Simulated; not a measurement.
# LiPtSe2: a trial structure relaxed, part 3 of 3

Where does this trial cell of LiPtSe2 go when cell and atoms are let free?

DFT PBE, scalar-relativistic, plane waves, PAW.

## 5. Spin check on a coarse mesh

Contents of input.yaml:

```yaml
crystal:
  lattice:
    - [3.8400466298, 0.0, 0.0]
    - [-1.9200233149, 3.3255779331, 0.0]
    - [0.0, 0.0, 12.3525148106]
  atoms:
    - { symbol: Li, position: [0.0, 0.0, 0.25] }
    - { symbol: Li, position: [0.0, 0.0, 0.75] }
    - { symbol: Pt, position: [0.0, 0.0, 0.0], spin: 1.0 }
    - { symbol: Pt, position: [0.0, 0.0, 0.5], spin: 1.0 }
    - { symbol: Se, position: [0.3333333333, 0.6666666667, 0.1078246511] }
    - { symbol: Se, position: [0.6666666667, 0.3333333333, 0.8921753489] }
    - { symbol: Se, position: [0.6666666667, 0.3333333333, 0.6078246511] }
    - { symbol: Se, position: [0.3333333333, 0.6666666667, 0.3921753489] }
basis:
  ecutwfc: 420
kpoints:
  mp_grid: { grid: [6, 6, 2] }
hamiltonian:
  xc: pbe
scf:
  occupations: { method: gaussian, width: 0.1 }
  lower_state_search: "off"
output:
  forces: true
  stress: true
  eigenvalues: true
  populations: true
magnetization:
  spin_polarized: true
```

Launch:

```console
$ dft run input.yaml --threads 1 --pin off --max-ram 2560MiB --backend cpu --events-out ev --progress --plain --runs-dir out
```

The log of the run, cut to the lines that bear on the results:

```text
[...]
SCF converged after 16 iterations
Magnetization: 0.0000 μB (53.0000 up, 53.0000 down)
Absolute magnetization: 0.0000 μB (∫|ρ↑−ρ↓|, with the PAW one-centre terms)
Spin contamination: 0.0000 ħ² per cell (⟨S²⟩ above its minimum at these occupations)
[...]
Free energy (F): -47335.986145 eV
[...]
E sigma→0 (E₀):  -47335.963337 eV
Entropy (-TS):   -0.045615 eV (-5.702 meV/atom)
Fermi energy:    10.631614 eV
[...]
  P = ⅓ Tr σ = 0.1454 GPa (1.454 kbar)
--- Band table (eV; the first three rows and the last of 28) ---
[...]
--- Löwdin populations: 8 sites ---
  site symbol       q [e]    m [muB]
     0     Li      2.3958     0.0000
     1     Li      2.3958     0.0000
     2     Pt     17.5603     0.0000
     3     Pt     17.5603     0.0000
     4     Se     16.3871     0.0000
     5     Se     16.3871     0.0000
     6     Se     16.3871     0.0000
     7     Se     16.3871     0.0000
  spilling = 0.005087 (of n_electrons = 106.000000)
```

It took 60 s on 1 thread of Arm Neoverse N1, shared host; peak memory 0.56 GiB.

Per atom:

```tsv
atom	Löwdin electrons
Li1	2.40
Li2	2.40
Pt3	17.56
Pt4	17.56
Se5	16.39
Se6	16.39
Se7	16.39
Se8	16.39
```

The Löwdin counts miss 0.54 of the 106 electrons, which the atomic orbitals do not span, so they are no charges.

The same cell is solved with trial moments on Pt. The largest site moment that stays is 0.00 μB and the cell's total 0.00 μB. The workflow keeps spin only above 0.25 μB on a site, so the next run goes without spin.

## 6. Final relaxation

The end of the coarse run is made exact in the group found at a tolerance of 0.06 Å and reduced to its primitive cell.

Contents of input.yaml:

```yaml
crystal:
  lattice:
    - [3.8400466298, 0.0, 0.0]
    - [-1.9200233149, 3.3255779331, 0.0]
    - [0.0, 0.0, 12.3525148106]
  atoms:
    - { symbol: Li, position: [0.0, 0.0, 0.25] }
    - { symbol: Li, position: [0.0, 0.0, 0.75] }
    - { symbol: Pt, position: [0.0, 0.0, 0.0] }
    - { symbol: Pt, position: [0.0, 0.0, 0.5] }
    - { symbol: Se, position: [0.3333333333, 0.6666666667, 0.1078246511] }
    - { symbol: Se, position: [0.6666666667, 0.3333333333, 0.8921753489] }
    - { symbol: Se, position: [0.6666666667, 0.3333333333, 0.6078246511] }
    - { symbol: Se, position: [0.3333333333, 0.6666666667, 0.3921753489] }
basis:
  ecutwfc: 420
kpoints:
  mp_grid: { grid: [12, 12, 4] }
hamiltonian:
  xc: pbe
scf:
  occupations: { method: gaussian, width: 0.1 }
output:
  forces: true
  stress: true
  eigenvalues: true
  write_density: true
  write_potential: true
  elf: true
  volumetric_format: npy
relax:
  adjacent_minimum: "off"
  f_tol: 0.01
  max_steps: 80
  cell: { stress_tol: 0.05 }
```

Launch:

```console
$ dft run input.yaml --threads 1 --pin off --max-ram 2560MiB --backend cpu --events-out ev --progress --plain --runs-dir out
```

The log of the run:

```text
Warning: RAYON_NUM_THREADS=1 ignored (pool sized by the plan → 1); use --threads N
Engine: dft, aarch64-unknown-linux-gnu
Pseudopotentials: kind: paw
Pseudopotential: Li, paw, valence charge 3, recommended cutoff 420 eV (normal), Li.paw
Pseudopotential: Pt, paw, valence charge 18, recommended cutoff 420 eV (normal), Pt.paw
Pseudopotential: Se, paw, valence charge 16, recommended cutoff 420 eV (normal), Se.paw
Functional definition: PBE
  parameter kappa = 0.804
  parameter beta = 0.06672455060314922
  exchange = pbe_x(kappa = kappa, mu = beta*pi^2/3)
  correlation = pbe_c(beta = beta)
Crystal: 8 atoms, lattice volume = 157.746 Å³
Basis set: ecut = 420 eV, 3089 PW (Γ), exchange–correlation on 54×54×180 points (8 copies of the dense FFT grid, shifted against one another)
Bands: 64, of which v1, the nominal top of the filled ones, is band 53 counted from 1 (52 counted from 0)
Symmetry: 24 space group operations
Space group: P63/mmc (ITA 194), of the structure as read, at distance tolerance 5.4e-5 Å
k-points: 57 of 576
Non-local potential: Li, projectors of the file, l = 0: 3, l = 1: 2, l = 2: 1
Non-local potential: Pt, projectors of the file, l = 0: 3, l = 1: 2, l = 2: 2, l = 3: 1
Non-local potential: Se, projectors of the file, l = 0: 2, l = 1: 2, l = 2: 3, l = 3: 1
PAW form: soft (Blöchl's): semilocal exchange-correlation on the pseudo side does not see the compensation charge
PAW one-centre angular grid: Li, 110 points (default); XC on 64 Gauss nodes
PAW one-centre angular grid: Pt, 590 points (default); XC on 64 Gauss nodes
PAW one-centre angular grid: Se, 590 points (default); XC on 64 Gauss nodes
Initial density: superposition of atomic densities (neutral atoms: chi_scale 0, normalization atom), corrected by the library's trained network
Initial wavefunctions: pseudopotential atomic-orbital guess
Functional: x = pbe(κ = 0.804, μ = 0.2195149727645171), c = pbe(β = 0.06672455060314922)
SCF iter   1: F=—  HF=-47336.041738 eV  |F-HF|=—  |Δ(HF+E_count)|=         —  Δρ=2.78e-3  dr2=2.07e-2  ethr=1.77e-3  ⟨swp⟩=5.5  Hψ=12373  notcnv=0  defer=40
preconditioner: auto → LDOS  [metal: Δε(μ)=0.008 eV  Ē_g=9.294 eV  σ=0.100 eV  W_gap=0.05  n_scr=52 (ndim 8)  ℏωp=20.1 eV  f_vac=0.071  D(μ)=4.09/eV (n_scr^D=38)  β→1.0]
SCF iter   2: F=—  HF=-47336.042431 eV  |F-HF|=—  |Δ(HF+E_count)|=   6.94e-4  Δρ=1.38e-3  dr2=4.54e-3  ethr=1.95e-5  ⟨swp⟩=2.0  Hψ=5877  notcnv=0  defer=144
SCF iter   3: F=—  HF=-47336.041498 eV  |F-HF|=—  |Δ(HF+E_count)|=   9.33e-4  Δρ=5.38e-4  dr2=9.25e-4  ethr=4.28e-6  ⟨swp⟩=2.0  Hψ=5537  notcnv=0  defer=144
SCF iter   4: F=—  HF=-47336.041327 eV  |F-HF|=—  |Δ(HF+E_count)|=   1.71e-4  Δρ=1.84e-4  dr2=1.01e-4  ethr=8.73e-7  ⟨swp⟩=2.0  Hψ=4539  notcnv=0  defer=144
SCF iter   5: F=—  HF=-47336.041316 eV  |F-HF|=—  |Δ(HF+E_count)|=   1.15e-5  Δρ=3.68e-5  dr2=3.98e-6  ethr=9.56e-8  ⟨swp⟩=2.0  Hψ=4650  notcnv=0  defer=144
SCF iter   6: F=—  HF=-47336.041290 eV  |F-HF|=—  |Δ(HF+E_count)|=   2.60e-5  Δρ=1.05e-5  dr2=2.95e-7  ethr=3.75e-9  ⟨swp⟩=2.0  Hψ=5984  notcnv=0  defer=144
SCF iter   7: F=-47336.041290 eV  HF=-47336.041290 eV  |F-HF|=1.91e-8  |Δ(HF+E_count)|=   5.71e-8  Δρ=3.60e-6  dr2=4.89e-8  ethr=9.43e-11  ⟨swp⟩=12.8  Hψ=24225  notcnv=0
SCF 1 converged in 7 iterations: F = -47336.041290 eV  dr2 = 4.89e-8
relax step   1: F+E_penalty+E_count = -47336.04128995 eV  Δ(F+E_penalty+E_count) = +0.000e0 eV  max|allowed force component| = 9.545e-2 eV/Å  Δτ_max = 0.0000 Å  P = +0.189 GPa  Ω = 157.746 Å³  (7 SCF iters, dr2 threshold 1.00e-7 eV, accepted)
Crystal: 8 atoms, lattice volume = 160.842 Å³
Basis set: ecut = 420 eV, 3149 PW (Γ), exchange–correlation on 54×54×180 points (8 copies of the dense FFT grid, shifted against one another)
Initial density: handed on by an earlier stage of this run
Initial wavefunctions: those handed on with the density
iter 1 solved again at ethr=4.97e-6 eV; its pass at ethr=3.10e-3 eV (dr2=5.27e-3 eV) is discarded
SCF iter   1: F=—  HF=-47336.041990 eV  |F-HF|=—  |Δ(HF+E_count)|=         —  Δρ=2.74e-3  dr2=5.69e-3  ethr=4.97e-6  ⟨swp⟩=1.7  Hψ=15681  notcnv=0
preconditioner: auto → LDOS  [metal: Δε(μ)=0.008 eV  Ē_g=9.257 eV  σ=0.100 eV  W_gap=0.05  n_scr=52 (ndim 8)  ℏωp=19.9 eV  f_vac=0.074  D(μ)=4.29/eV (n_scr^D=38)  β→1.0]
SCF iter   2: F=—  HF=-47336.041047 eV  |F-HF|=—  |Δ(HF+E_count)|=   9.43e-4  Δρ=5.63e-4  dr2=5.47e-4  ethr=4.97e-6  ⟨swp⟩=2.0  Hψ=4740  notcnv=0
SCF iter   3: F=—  HF=-47336.040987 eV  |F-HF|=—  |Δ(HF+E_count)|=   6.02e-5  Δρ=2.08e-4  dr2=1.79e-4  ethr=5.16e-7  ⟨swp⟩=2.0  Hψ=6572  notcnv=0
SCF iter   4: F=—  HF=-47336.040951 eV  |F-HF|=—  |Δ(HF+E_count)|=   3.56e-5  Δρ=9.68e-5  dr2=1.69e-5  ethr=1.68e-7  ⟨swp⟩=2.0  Hψ=4843  notcnv=0
SCF iter   5: F=—  HF=-47336.040949 eV  |F-HF|=—  |Δ(HF+E_count)|=   2.69e-6  Δρ=2.44e-5  dr2=1.18e-6  ethr=1.60e-8  ⟨swp⟩=2.0  Hψ=4858  notcnv=0
SCF iter   6: F=-47336.040949 eV  HF=-47336.040949 eV  |F-HF|=6.66e-9  |Δ(HF+E_count)|=   9.43e-8  Δρ=3.59e-6  dr2=1.82e-8  ethr=5.37e-10  ⟨swp⟩=9.8  Hψ=29979  notcnv=0
SCF 2 converged in 6 iterations: F = -47336.040949 eV  dr2 = 1.82e-8
  Residual-converged pass: ⟨swp⟩=1.0  Hψ=3878  notcnv=0  max |occ|·‖R‖ = 7.0e-9 eV (tolerance 1.0e-8 eV)  dr2=1.82e-8  dr2_onsite=9.38e-9  max |Δocc| = 2.6e-13
relax step   2: F+E_penalty+E_count = -47336.04094851 eV  Δ(F+E_penalty+E_count) = +3.414e-4 eV  max|allowed force component| = 1.127e-1 eV/Å  Δτ_max = 0.0399 Å  P = -0.079 GPa  Ω = 160.842 Å³  energy of the carried Pulay correction = -4.394e-4 eV  (6 SCF iters, dr2 threshold 5.69e-7 eV, accepted)
Crystal: 8 atoms, lattice volume = 159.441 Å³
iter 1 solved again at ethr=1.18e-6 eV; its pass at ethr=3.10e-3 eV (dr2=1.25e-3 eV) is discarded
SCF iter   1: F=—  HF=-47336.046457 eV  |F-HF|=—  |Δ(HF+E_count)|=         —  Δρ=1.41e-3  dr2=1.20e-3  ethr=1.18e-6  ⟨swp⟩=2.0  Hψ=15200  notcnv=0
preconditioner: auto → LDOS  [metal: Δε(μ)=0.007 eV  Ē_g=9.258 eV  σ=0.100 eV  W_gap=0.04  n_scr=52 (ndim 8)  ℏωp=19.9 eV  f_vac=0.069  D(μ)=4.13/eV (n_scr^D=38)  β→1.0]
SCF iter   2: F=—  HF=-47336.046276 eV  |F-HF|=—  |Δ(HF+E_count)|=   1.81e-4  Δρ=2.71e-4  dr2=1.28e-4  ethr=1.13e-6  ⟨swp⟩=2.0  Hψ=4813  notcnv=0
SCF iter   3: F=—  HF=-47336.046248 eV  |F-HF|=—  |Δ(HF+E_count)|=   2.88e-5  Δρ=8.54e-5  dr2=2.37e-5  ethr=1.21e-7  ⟨swp⟩=2.0  Hψ=6556  notcnv=0
SCF iter   4: F=—  HF=-47336.046243 eV  |F-HF|=—  |Δ(HF+E_count)|=   4.41e-6  Δρ=4.45e-5  dr2=3.17e-6  ethr=2.23e-8  ⟨swp⟩=2.0  Hψ=6136  notcnv=0
SCF iter   5: F=-47336.046242 eV  HF=-47336.046242 eV  |F-HF|=3.42e-7  |Δ(HF+E_count)|=   7.64e-7  Δρ=1.55e-5  dr2=3.90e-7  ethr=7.49e-10  ⟨swp⟩=9.9  Hψ=30605  notcnv=0
SCF 3 converged in 5 iterations: F = -47336.046242 eV  dr2 = 3.90e-7
relax step   3: F+E_penalty+E_count = -47336.04624207 eV  Δ(F+E_penalty+E_count) = -5.294e-3 eV  max|allowed force component| = 1.049e-3 eV/Å  Δτ_max = 0.0202 Å  P = -0.041 GPa  Ω = 159.441 Å³  energy of the carried Pulay correction = -2.416e-4 eV  (5 SCF iters, dr2 threshold 7.94e-7 eV, accepted)
Initial wavefunctions: pseudopotential atomic-orbital guess (no wavefunctions were taken with the density)
iter 1 solved again at ethr=1.34e-7 eV; its pass at ethr=3.10e-3 eV (dr2=1.42e-4 eV) is discarded
SCF iter   1: F=—  HF=-47336.044607 eV  |F-HF|=—  |Δ(HF+E_count)|=         —  Δρ=2.70e-4  dr2=2.82e-6  ethr=1.34e-7  ⟨swp⟩=3.0  Hψ=20636  notcnv=0
preconditioner: auto → LDOS  [metal: Δε(μ)=0.008 eV  Ē_g=9.264 eV  σ=0.100 eV  W_gap=0.04  n_scr=52 (ndim 8)  ℏωp=19.9 eV  f_vac=0.069  D(μ)=4.14/eV (n_scr^D=38)  β→1.0]
SCF iter   2: F=—  HF=-47336.046480 eV  |F-HF|=—  |Δ(HF+E_count)|=   1.87e-3  Δρ=8.61e-6  dr2=3.29e-7  ethr=2.66e-9  ⟨swp⟩=2.0  Hψ=5155  notcnv=0
SCF iter   3: F=—  HF=-47336.046480 eV  |F-HF|=—  |Δ(HF+E_count)|=   4.12e-8  Δρ=5.47e-6  dr2=5.89e-8  ethr=3.10e-10  ⟨swp⟩=2.1  Hψ=6586  notcnv=0
SCF iter   4: F=—  HF=-47336.046480 eV  |F-HF|=—  |Δ(HF+E_count)|=   4.83e-9  Δρ=1.97e-6  dr2=2.15e-8  ethr=5.56e-11  ⟨swp⟩=2.0  Hψ=6559  notcnv=0
SCF iter   5: F=—  HF=-47336.046480 eV  |F-HF|=—  |Δ(HF+E_count)|=   2.99e-9  Δρ=8.23e-7  dr2=1.06e-9  ethr=2.03e-11  ⟨swp⟩=2.0  Hψ=4728  notcnv=0
SCF iter   6: F=-47336.046480 eV  HF=-47336.046480 eV  |F-HF|=0.00e0  |Δ(HF+E_count)|=  6.55e-11  Δρ=1.42e-7  dr2=4.83e-11  ethr=1.00e-12  ⟨swp⟩=4.2  Hψ=19356  notcnv=0
SCF 4 converged in 6 iterations: F = -47336.046480 eV  dr2 = 4.83e-11
relax step   4: F+E_penalty+E_count = -47336.04648009 eV  Δ(F+E_penalty+E_count) = -2.380e-4 eV  max|allowed force component| = 9.523e-4 eV/Å  Δτ_max = 0.0000 Å  P = -0.042 GPa  Ω = 159.441 Å³  stress off target by 4.99e-2 GPa  SCF on the basis re-selected at this cell (its energy is not comparable with the rows above)  (6 SCF iters)
basis re-selected at this cell: Δ(F+E_penalty+E_count) = -2.380e-4 eV, ΔP = -0.001 GPa vs the last step (what re-selecting the basis moved, of the pressure what is left beyond the Pulay correction that the steps carried, after the strain that the cell walked since its last selection, with what the two solves' SCF thresholds leave and, on support functions, any second-order correction that the steps lacked; it is no measure of the basis error at this ecutwfc). This SCF's stress stands 4.99e-2 GPa from its target on what of the cell is left free (relax.cell.stress_tol is 5.00e-2 GPa) and its largest allowed force component is 9.52e-4 eV/Å (relax.f_tol is 1.00e-2 eV/Å): within both
SCF converged after 6 iterations
Free energy (F): -47336.046480 eV
Harris-Foulkes:  -47336.046480 eV  (|F-HF|=0.00e0)
Internal energy: -47336.025771 eV  (E = F + TS)
E sigma→0 (E₀):  -47336.036126 eV
Entropy (-TS):   -0.020709 eV (-2.589 meV/atom)
Fermi energy:    10.530720 eV
--- Per-component energies (eV) ---
  E_band       = -2304.544954
  E_kinetic    = 1791.012660
  E_local      = -16472.853615  (includes V_loc(G=0)·N_el)
  E_nonlocal   = -2045.636965
  E_hartree    = 7590.329740
  E_xc         = -961.267643
  E_vxc        = -1025.417113  (∫ρ·V_xc dr)
  E_paw        = -26598.339795  (= ΣΔE_a)
  E_vpaw       = 267.691967  (= ΣTr[D̂ρ^β])
  E_aug_tail   = -0.001829  (compensation charges beyond the density's cutoff)
  E_ewald      = -10639.268325
  E_smearing   = -0.020709  (= −TS)
  E_closure    = 0.000000  (closes the sum)
  Σ components = -47336.046480   (vs F -47336.046480, Δ=0.00e0)
--- Forces (eV/Å), atoms counted from 1 ---
  atom   1  Li     0.00000000    -0.00000000     0.00000000
  atom   2  Li    -0.00000000     0.00000000     0.00000000
  atom   3  Pt     0.00000000     0.00000000     0.00000000
  atom   4  Pt     0.00000000     0.00000000     0.00000000
  atom   5  Se     0.00000000     0.00000000    -0.00095234
  atom   6  Se     0.00000000    -0.00000000     0.00095234
  atom   7  Se    -0.00000000    -0.00000000    -0.00095234
  atom   8  Se     0.00000000     0.00000000     0.00095234
  max |Σ_I F_I| component: 3.47e-18 eV/Å
--- Stress (GPa, compression-positive) ---
       -0.049932       0.000000       0.000000
        0.000000      -0.049932       0.000000
        0.000000       0.000000      -0.024658
  P = ⅓ Tr σ = -0.0415 GPa (-0.415 kbar)
--- Band table (eV; the first three rows and the last of 57) ---
  k-point 0: bands = ["-88.5192", "-88.5192", "-42.7656", "-42.7656", "-42.7656", "-42.7656", "-42.7244", "-42.7244", "-37.9671", "-37.9671", "-37.9671", "-37.9671", "-37.9660", "-37.9660", "-37.9660", "-37.9660", "-37.9427", "-37.9427", "-37.9426", "-37.9426", "-37.9407", "-37.9407", "-37.9406", "-37.9406", "-37.9311", "-37.9309", "-37.9305", "-37.9303", "-36.5562", "-36.5561", "-4.4609", "-4.3123", "-3.0987", "-2.8191", "3.8569", "4.7167", "4.7320", "4.7320", "4.7618", "4.7618", "6.9331", "6.9331", "6.9416", "6.9416", "7.1625", "7.7182", "8.3043", "8.7958", "8.7958", "9.0485", "9.0485", "9.2319", "11.5536", "11.5536", "11.9290", "11.9290", "12.4767", "13.8103", "14.1218", "14.2229", "16.0925", "16.4505", "16.4505", "17.2714"]
  k-point 1: bands = ["-88.5192", "-88.5192", "-42.7656", "-42.7656", "-42.7656", "-42.7656", "-42.7244", "-42.7244", "-37.9671", "-37.9671", "-37.9671", "-37.9671", "-37.9660", "-37.9660", "-37.9660", "-37.9660", "-37.9427", "-37.9427", "-37.9426", "-37.9426", "-37.9407", "-37.9407", "-37.9406", "-37.9406", "-37.9311", "-37.9310", "-37.9305", "-37.9303", "-36.5562", "-36.5561", "-4.4419", "-4.3375", "-3.0551", "-2.8580", "3.9596", "4.5564", "4.7363", "4.7363", "4.7574", "4.7574", "6.9343", "6.9343", "6.9403", "6.9403", "7.3101", "7.6823", "8.3871", "8.8297", "8.8297", "9.0079", "9.0079", "9.0433", "11.6115", "11.6115", "11.8764", "11.8764", "12.7011", "13.8017", "13.8800", "14.1537", "16.4072", "16.5200", "16.5200", "17.0167"]
  k-point 2: bands = ["-88.5192", "-88.5192", "-42.7656", "-42.7656", "-42.7656", "-42.7656", "-42.7244", "-42.7244", "-37.9671", "-37.9671", "-37.9671", "-37.9671", "-37.9660", "-37.9660", "-37.9660", "-37.9660", "-37.9427", "-37.9427", "-37.9427", "-37.9427", "-37.9406", "-37.9406", "-37.9406", "-37.9406", "-37.9310", "-37.9310", "-37.9304", "-37.9304", "-36.5562", "-36.5562", "-4.3928", "-4.3928", "-2.9543", "-2.9543", "4.2318", "4.2318", "4.7468", "4.7468", "4.7468", "4.7468", "6.9373", "6.9373", "6.9373", "6.9373", "7.5506", "7.5506", "8.6632", "8.6632", "8.9156", "8.9156", "8.9156", "8.9156", "11.7465", "11.7465", "11.7465", "11.7465", "13.2294", "13.2294", "14.0020", "14.0020", "16.7189", "16.7189", "16.7189", "16.7189"]
  k-point 56: bands = ["-88.5191", "-88.5191", "-42.7701", "-42.7701", "-42.7700", "-42.7700", "-42.7239", "-42.7239", "-37.9669", "-37.9669", "-37.9666", "-37.9666", "-37.9666", "-37.9666", "-37.9658", "-37.9658", "-37.9429", "-37.9429", "-37.9415", "-37.9415", "-37.9414", "-37.9414", "-37.9409", "-37.9409", "-37.9308", "-37.9308", "-37.9302", "-37.9302", "-36.5552", "-36.5552", "-3.0987", "-3.0987", "-2.8941", "-2.8941", "4.1052", "4.1052", "4.7008", "4.7008", "4.8375", "4.8375", "5.6351", "5.6351", "6.3460", "6.3460", "6.6757", "6.6757", "7.1159", "7.1159", "8.1407", "8.1407", "8.4962", "8.4962", "10.4079", "10.4079", "10.6190", "10.6190", "14.2544", "14.2544", "14.8255", "14.8255", "16.6840", "16.6840", "16.8971", "16.8971"]
--- Relaxed structure (3 steps of the walk, 3 accepted, 1 SCFs on fresh bases) ---
  F+E_penalty+E_count = -47336.04648009 eV   max|allowed force component| = 9.523e-4 eV/Å   (the final SCF, on the basis selected at the relaxed cell)
  cell:  # Å, volume = 159.4408 Å³
    - [3.844579408024534, 0.0, 0.0]
    - [-1.922289704012267, 3.3295034342157845, 0.0]
    - [0.0, 0.0, 12.45578627435687]
  atoms:
    - { symbol: Li, position: [-1.0064006671769438e-33, -5.1759067671042094e-34, 0.25] }
    - { symbol: Li, position: [6.181970495693208e-34, 5.2483682600432966e-34, 0.7500000000000001] }
    - { symbol: Pt, position: [9.080152812341486e-35, -6.394167089937201e-35, 0.0] }
    - { symbol: Pt, position: [1.4794984458068039e-34, 1.966369271235345e-34, 0.5] }
    - { symbol: Se, position: [0.33333333333333337, 0.6666666666666669, 0.106233705521736] }
    - { symbol: Se, position: [0.6666666666666667, 0.33333333333333337, 0.8937662944782643] }
    - { symbol: Se, position: [0.6666666666666667, 0.33333333333333337, 0.606233705521736] }
    - { symbol: Se, position: [0.33333333333333337, 0.6666666666666669, 0.393766294478264] }
```

It took 4.5 min on 1 thread of Arm Neoverse N1, shared host; peak memory 0.71 GiB.

Relaxation path:

| step | energy from step 1 (eV/cell) | largest force component (eV/Å) | pressure (GPa) | volume (Å³) |
| --- | --- | --- | --- | --- |
| 1 | 0.0000 | 0.0954 | 0.19 | 157.75 |
| 2 | 0.0003 | 0.1127 | -0.08 | 160.84 |
| 3 | -0.0050 | 0.0010 | -0.04 | 159.44 |
| 4 | -0.0052 | 0.0010 | -0.04 | 159.44 |

Step 1 is the start. Step 4 repeats the geometry before it on a plane-wave basis chosen anew for that cell, so its energy need not be comparable with the rows above.

|  | before | after | change |
| --- | --- | --- | --- |
| a (Å) | 3.840 | 3.845 | +0.1 % |
| b (Å) | 3.840 | 3.845 | +0.1 % |
| c (Å) | 12.353 | 12.456 | +0.8 % |
| volume (Å³/atom) | 19.72 | 19.93 | +1.1 % |
| shortest distance (Å) | 2.586 | 2.584 | -0.1 % |
| space group (0.01 Å) | P6_3/mmc | P6_3/mmc | same |

The run keeps the 24 symmetry operations of the start, so it could not have lowered the symmetry.

Density in a lattice plane of the grid's cell (edges 3.84 and 12.46 Å, at 0.000 of the third edge), which holds Li and Pt.

Ten even steps from '0' (0.04 e/Å³) to '9' (11.95 e/Å³):
```
41000001
00000000
00000000
00000000
71000001
00000000
00000000
00000000
42000002
95000005
42000002
00000000
00000000
00000000
71000001
00000000
00000000
00000000
41000001
96000006
```
Columns run along the first of these edges and rows up along the second, over one cell in 8 and 20 even steps from the bottom left corner. Atoms in the plane (fractional): Li at (1.00, 0.25), Li at (0.00, 0.75), Pt at (0.00, 0.00), Pt at (0.00, 0.50).

ELF in the same plane.

Values, 12 rows by 6 columns:
```
0.40 0.27 0.46 0.57 0.46 0.27
0.06 0.14 0.49 0.63 0.49 0.14
1.00 0.25 0.08 0.11 0.08 0.25
0.05 0.14 0.49 0.64 0.49 0.14
0.39 0.27 0.46 0.57 0.46 0.27
0.66 0.60 0.23 0.12 0.23 0.60
0.39 0.27 0.46 0.57 0.46 0.27
0.05 0.14 0.49 0.64 0.49 0.14
1.00 0.25 0.08 0.11 0.08 0.25
0.06 0.14 0.49 0.63 0.49 0.14
0.40 0.27 0.46 0.57 0.46 0.27
0.65 0.60 0.23 0.11 0.23 0.60
```
Columns run along the first of these edges and rows up along the second, over one cell in 6 and 12 even steps from the bottom left corner. Atoms in the plane (fractional): Li at (1.00, 0.25), Li at (0.00, 0.75), Pt at (0.00, 0.00), Pt at (0.00, 0.50).

Both are smooth fields of the valence electrons: close to the nuclei they are not physical.

The highest ELF values outside the cores: 0.85 beside Se, off the lines to its neighbours, 0.9 Å from Se; 0.79 in the shell around Se, 0.8 Å from Se.

## 7. Outcome

What follows sums up all 3 parts. Changes of volume or cell count from the first structure of part 1.

| quantity | value |
| --- | --- |
| symmetry at the end (tolerance 0.05 Å) | space group P6_3/mmc (No. 194) |
| conventional cell | a = 3.845 Å, b = 3.845 Å, c = 12.456 Å, α = 90.00°, β = 90.00°, γ = 120.00° |
| volume | 19.93 Å³/atom |
| energy over the elements | -0.54 eV/atom |
| gap on the mesh | none (metal) |

What this shows: The space group P6_3/mmc (No. 194) is kept, and the volume per atom grows by 40.3 % from the first guess. It lies below the elements, which doesn't yet make it stable: competing phases were not computed in this session. No finished test with a distortion of lower symmetry is shown, so the end may be a saddle point. Spin-orbit coupling is left out for Pt. Other magnetic orders were not searched.
